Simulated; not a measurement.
# Al2InN3: the cost of one run

Program: an electronic-structure code. Level of theory: DFT PBE, scalar-relativistic, plane waves, PAW. These are calculated values, not measurements.

1 further run of the same task is left out (it didn't finish).

## Step 1: Starting point

Symmetry: I4/mmm, No. 139, tetragonal system. The conventional cell has a = 3.076 Å, b = 3.076 Å, c = 12.953 Å, α = 90.00°, β = 90.00°, γ = 90.00°. Around Al (site symmetry 4mm) lie 6 N at 1.96 to 2.24 Å. In (site symmetry 4/mmm) has 6 N at 2.17 to 2.28 Å as nearest neighbours. N (site symmetry 4/mmm) has 4 In at 2.17 Å and 2 Al at 2.24 Å as nearest neighbours. Around N (site symmetry 4mm) lie 5 Al at 1.96 to 2.18 Å and 1 In at 2.28 Å.

Structure file:

```cif
data_structure
_symmetry_space_group_name_H-M 'P 1'
_symmetry_Int_Tables_number 1
_cell_length_a 6.8318
_cell_length_b 6.8318
_cell_length_c 6.8318
_cell_angle_alpha 153.983
_cell_angle_beta 153.983
_cell_angle_gamma 37.124
_cell_volume 61.26
loop_
_atom_site_label
_atom_site_type_symbol
_atom_site_fract_x
_atom_site_fract_y
_atom_site_fract_z
_atom_site_occupancy
Al1 Al 0.82695 0.82695 0.00000 1
Al2 Al 0.17305 0.17305 0.00000 1
In1 In 0.50000 0.50000 0.00000 1
N1 N 0.00000 0.00000 0.00000 1
N2 N 0.32417 0.32417 0.00000 1
N3 N 0.67583 0.67583 0.00000 1
```

It is the end of an earlier relaxation with the same method, from a generated guess; it is a trial structure. At a tolerance of 0.02 Å it has space group I4/mmm (No. 139); it has 10.21 Å³/atom, an uncorrected energy of -0.46 eV/atom over the elements.

## Step 2: Static run: bands, density of states and charges

input.yaml reads:

```yaml
crystal:
  lattice:
    - [-1.5377911179, 1.5377911179, 6.4763611115]
    - [1.5377911179, -1.5377911179, 6.4763611115]
    - [1.5377911179, 1.5377911179, -6.4763611115]
  atoms:
    - { symbol: Al, position: [0.8269489036, 0.8269489036, 0.0] }
    - { symbol: Al, position: [0.1730510964, 0.1730510964, 0.0] }
    - { symbol: In, position: [0.5, 0.5, 0.0] }
    - { symbol: "N", position: [0.0, 0.0, 0.0] }
    - { symbol: "N", position: [0.3241652776, 0.3241652776, 0.0] }
    - { symbol: "N", position: [0.6758347224, 0.6758347224, 0.0] }
basis:
  ecutwfc: 420
kpoints:
  mp_grid: { grid: [12, 12, 12] }
  band_path:
    path:
      - [[0.0, 0.0, 0.0], [0.0, 0.0, 0.5], [0.25, 0.25, 0.25], [0.0, 0.5, 0.0], [0.0, 0.0, 0.0], [0.5, 0.5, -0.5], [0.26409524, 0.73590476, -0.26409524]]
      - [[-0.26409524, 0.26409524, 0.26409524], [0.0, 0.0, 0.0]]
      - [[0.0, 0.0, 0.5], [-0.02819049, 0.02819049, 0.5]]
      - [[0.5, 0.5, -0.02819049], [0.5, 0.5, -0.5]]
    npoints: 14
hamiltonian:
  xc: pbe
scf:
  occupations: { method: gaussian, width: 0.02 }
  n_extra_bands: 15
output:
  forces: true
  stress: true
  eigenvalues: true
  populations: true
  dos: { projected: true, de: 0.02, nscf_kmesh: { grid: [18, 18, 18] } }
  bader: true
  write_density: true
  write_potential: true
  elf: true
  volumetric_format: npy
```

Run with:

```sh
$ dft run input.yaml --threads 1 --pin off --max-ram 2560MiB --backend cpu --events-out ev --progress --plain --runs-dir out
```

What time and memory should one allow on 1 thread of Arm Neoverse V2, shared host?

About 98 s, with a peak of 0.74 GiB.
